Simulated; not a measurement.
# ClFGeH4Si: rigid scan of one bond length from a Python script

How does the energy of ClFGeH4Si change as one bond is stretched? A script is to give a rigid scan of one bond length; the system is ClFGeH4Si. SMILES: [F][GeH]([SiH3])[Cl].

All numbers are computed with an electronic-structure code through its Python package. Level of theory: Hartree-Fock/def2-SVP.

**1. The system**

Bond lengths: F1–Ge2 1.709 Å, Ge2–Si3 2.289 Å, Ge2–Cl4 2.124 Å, Ge2–H5 1.558 Å, Si3–H6 1.502 Å, Si3–H7 1.500 Å, Si3–H8 1.417 Å. Angles: F1–Ge2–Si3 107.7°, F1–Ge2–Cl4 112.3°, F1–Ge2–H5 110.5°, Si3–Ge2–Cl4 108.6°, Si3–Ge2–H5 110.0°, Cl4–Ge2–H5 107.6°, Ge2–Si3–H6 109.2°, Ge2–Si3–H7 110.4°, Ge2–Si3–H8 111.9°, H6–Si3–H7 106.8°, H6–Si3–H8 108.9°, H7–Si3–H8 109.6°.

The script holds or builds the structure itself.

**2. Script**

run_scan.py

```python
# -*- coding: utf-8 -*-
'''Potential curve of ClFGeH4Si along one bond.'''

import warnings

import dft as az
import matplotlib.pyplot as plt
import numpy as np

BASIS_SET = 'def2-SVP'
FUNCTIONAL = 'HF'


def main():
    warnings.simplefilter('ignore', az.DeckWarning)

    mol = (
        az.Crystal.molecule()
        .atom('F', (-1.6152, 1.6115, 0.4066))
        .atom('Ge', (-0.5175, 0.7807, -0.6056))
        .atom('Si', (0.5848, -0.7597, 0.6791))
        .atom('Cl', (-1.4955, -0.2356, -2.1933))
        .atom('H', (0.502, 1.7744, -1.2381))
        .atom('H', (1.3347, -0.0476, 1.769))
        .atom('H', (1.6056, -1.4902, -0.1419))
        .atom('H', (-0.3069, -1.6906, 1.2684))
    )

    symbols = [site.symbol for site in mol.cartesian_sites]
    start = np.array([site.position_ang for site in mol.cartesian_sites])
    axis = (start[2] - start[1]) / np.linalg.norm(start[2] - start[1])
    moving = [2, 5, 6, 7]
    lengths, energies = [2.014, 2.106, 2.197, 2.289, 2.38, 2.472, 2.563, 2.701], []
    for length in lengths:
        xyz = start.copy()
        xyz[moving] += (length - np.linalg.norm(start[2] - start[1])) * axis
        point = az.Crystal.molecule()
        for symbol, place in zip(symbols, xyz):
            point = point.atom(symbol, place.tolist())
        calc = (
            point.calculation()
            .basis(gaussian=BASIS_SET)
            .functional(FUNCTIONAL)
        )
        r = calc.run(threads=1).report
        energies.append(r['free_energy_ev'])
        print(f'r = {length:6.3f} A  E = {energies[-1]:.5f} eV  <S^2> = {abs(r["mean_field"]["state"]["spin_squared"]):.3f}')

    # quartic fit about the minimum
    fit = np.polynomial.Polynomial.fit(lengths, np.array(energies) - min(energies), 4).convert()
    roots = [r.real for r in fit.deriv().roots() if abs(r.imag) < 1e-9 and fit.deriv(2)(r.real) > 0]
    r_e = min(roots, key=lambda r: abs(r - lengths[int(np.argmin(energies))]))
    print(f'minimum of the fit at {r_e:.4f} A, force constant {fit.deriv(2)(r_e):.2f} eV/A^2')
    plt.figure(figsize=(4.5, 3))
    plt.plot(lengths, np.array(energies) - min(energies), 'o-')
    plt.xlabel('bond length (A)')
    plt.ylabel('E - E(min) (eV)')
    plt.tight_layout()
    plt.savefig('scan.png', dpi=100)


if __name__ == '__main__':
    main()
```

**3. What the engine is handed**

The engine receives this input (first run):

```yaml
crystal:
  periodic: [false, false, false]
  atoms:
    - { symbol: F, position_ang: [-1.6152, 1.6115, 0.4066] }
    - { symbol: Ge, position_ang: [-0.5175, 0.7807, -0.6056] }
    - { symbol: Si, position_ang: [0.4524781550218945, -0.5747879343152739, 0.5248825689527605] }
    - { symbol: Cl, position_ang: [-1.4955, -0.2356, -2.1933] }
    - { symbol: H, position_ang: [0.502, 1.7744, -1.2381] }
    - { symbol: H, position_ang: [1.2023781550218944, 0.1373120656847262, 1.6147825689527604] }
    - { symbol: H, position_ang: [1.4732781550218945, -1.3052879343152737, -0.29611743104723953] }
    - { symbol: H, position_ang: [-0.4392218449781055, -1.5056879343152738, 1.1141825689527605] }
basis:
  gaussian:
    orbitals: def2-SVP
hamiltonian:
  xc: hf
```

**4. Launch**

Started as:

```sh
python run_scan.py
```

Log:

```text
r =  2.014 A  E = -79593.48495 eV  <S^2> = 0.000
r =  2.106 A  E = -79594.16375 eV  <S^2> = 0.000
r =  2.197 A  E = -79594.57924 eV  <S^2> = 0.000
r =  2.289 A  E = -79594.80696 eV  <S^2> = 0.000
r =  2.380 A  E = -79594.89150 eV  <S^2> = 0.000
r =  2.472 A  E = -79594.87270 eV  <S^2> = 0.000
r =  2.563 A  E = -79594.77928 eV  <S^2> = 0.000
r =  2.701 A  E = -79594.54159 eV  <S^2> = 0.000
minimum of the fit at 2.4053 A, force constant 11.08 eV/A^2
```

Run time: 11 s. Hardware: 1 thread of Arm Neoverse V2, shared host; peak memory 0.31 GiB.

**5. Inputs of later runs**

The engine's inputs for some of the other runs:

Run 2, against run 1:

```diff
@@ -6 +6 @@
-    - { symbol: Si, position_ang: [0.4524781550218945, -0.5747879343152739, 0.5248825689527605] }
+    - { symbol: Si, position_ang: [0.4967869883198162, -0.6367069462105098, 0.5765232821323305] }
@@ -9,3 +9,3 @@
-    - { symbol: H, position_ang: [1.2023781550218944, 0.1373120656847262, 1.6147825689527604] }
-    - { symbol: H, position_ang: [1.4732781550218945, -1.3052879343152737, -0.29611743104723953] }
-    - { symbol: H, position_ang: [-0.4392218449781055, -1.5056879343152738, 1.1141825689527605] }
+    - { symbol: H, position_ang: [1.2466869883198162, 0.0753930537894902, 1.6664232821323304] }
+    - { symbol: H, position_ang: [1.517586988319816, -1.3672069462105099, -0.24447671786766947] }
+    - { symbol: H, position_ang: [-0.3949130116801838, -1.56760694621051, 1.1658232821323304] }
```

Run 4, against run 1:

```diff
@@ -6 +6 @@
-    - { symbol: Si, position_ang: [0.4524781550218945, -0.5747879343152739, 0.5248825689527605] }
+    - { symbol: Si, position_ang: [0.5849230371624214, -0.7598719372629902, 0.6792433963916927] }
@@ -9,3 +9,3 @@
-    - { symbol: H, position_ang: [1.2023781550218944, 0.1373120656847262, 1.6147825689527604] }
-    - { symbol: H, position_ang: [1.4732781550218945, -1.3052879343152737, -0.29611743104723953] }
-    - { symbol: H, position_ang: [-0.4392218449781055, -1.5056879343152738, 1.1141825689527605] }
+    - { symbol: H, position_ang: [1.3348230371624215, -0.047771937262990186, 1.7691433963916927] }
+    - { symbol: H, position_ang: [1.6057230371624214, -1.4903719372629902, -0.14175660360830727] }
+    - { symbol: H, position_ang: [-0.3067769628375785, -1.6907719372629904, 1.2685433963916928] }
```

Run 6, against run 1:

```diff
@@ -6 +6 @@
-    - { symbol: Si, position_ang: [0.4524781550218945, -0.5747879343152739, 0.5248825689527605] }
+    - { symbol: Si, position_ang: [0.6730590860050265, -0.8830369283154703, 0.7819635106510547] }
@@ -9,3 +9,3 @@
-    - { symbol: H, position_ang: [1.2023781550218944, 0.1373120656847262, 1.6147825689527604] }
-    - { symbol: H, position_ang: [1.4732781550218945, -1.3052879343152737, -0.29611743104723953] }
-    - { symbol: H, position_ang: [-0.4392218449781055, -1.5056879343152738, 1.1141825689527605] }
+    - { symbol: H, position_ang: [1.4229590860050265, -0.17093692831547025, 1.8718635106510546] }
+    - { symbol: H, position_ang: [1.6938590860050264, -1.6135369283154701, -0.0390364893489453] }
+    - { symbol: H, position_ang: [-0.21864091399497346, -1.8139369283154703, 1.3712635106510547] }
```

**6. Run by run**

From the records of these 8 runs:

```tsv
run	distance (Å)	energy from run 5 (eV)	SCF cycles	CPU time (s)
1	2.01	1.4065	11	1.4
2	2.11	0.7277	11	1.3
3	2.20	0.3123	11	1.3
4	2.29	0.0845	11	1.3
5	2.38	0.0000	11	1.3
6	2.47	0.0188	11	1.3
7	2.56	0.1122	11	1.3
8	2.70	0.3499	11	1.3
```

**7. Outcome**

| quantity | value |
| --- | --- |
| bond length at the fit's minimum | 2.4053 Å |
| runs compared | 8 |
| range of energy | 1.407 eV |
| lowest point, distance (Å) | 2.38 |

The lowest point, at 2.38, lies inside the range. The ends stand 1.41 and 0.35 eV above it. The rest of the molecule is held rigid at a force-field or estimated start geometry, and the basis set is modest; single-reference methods fail as a bond breaks. The orbitals are restricted, so S² is zero by construction.
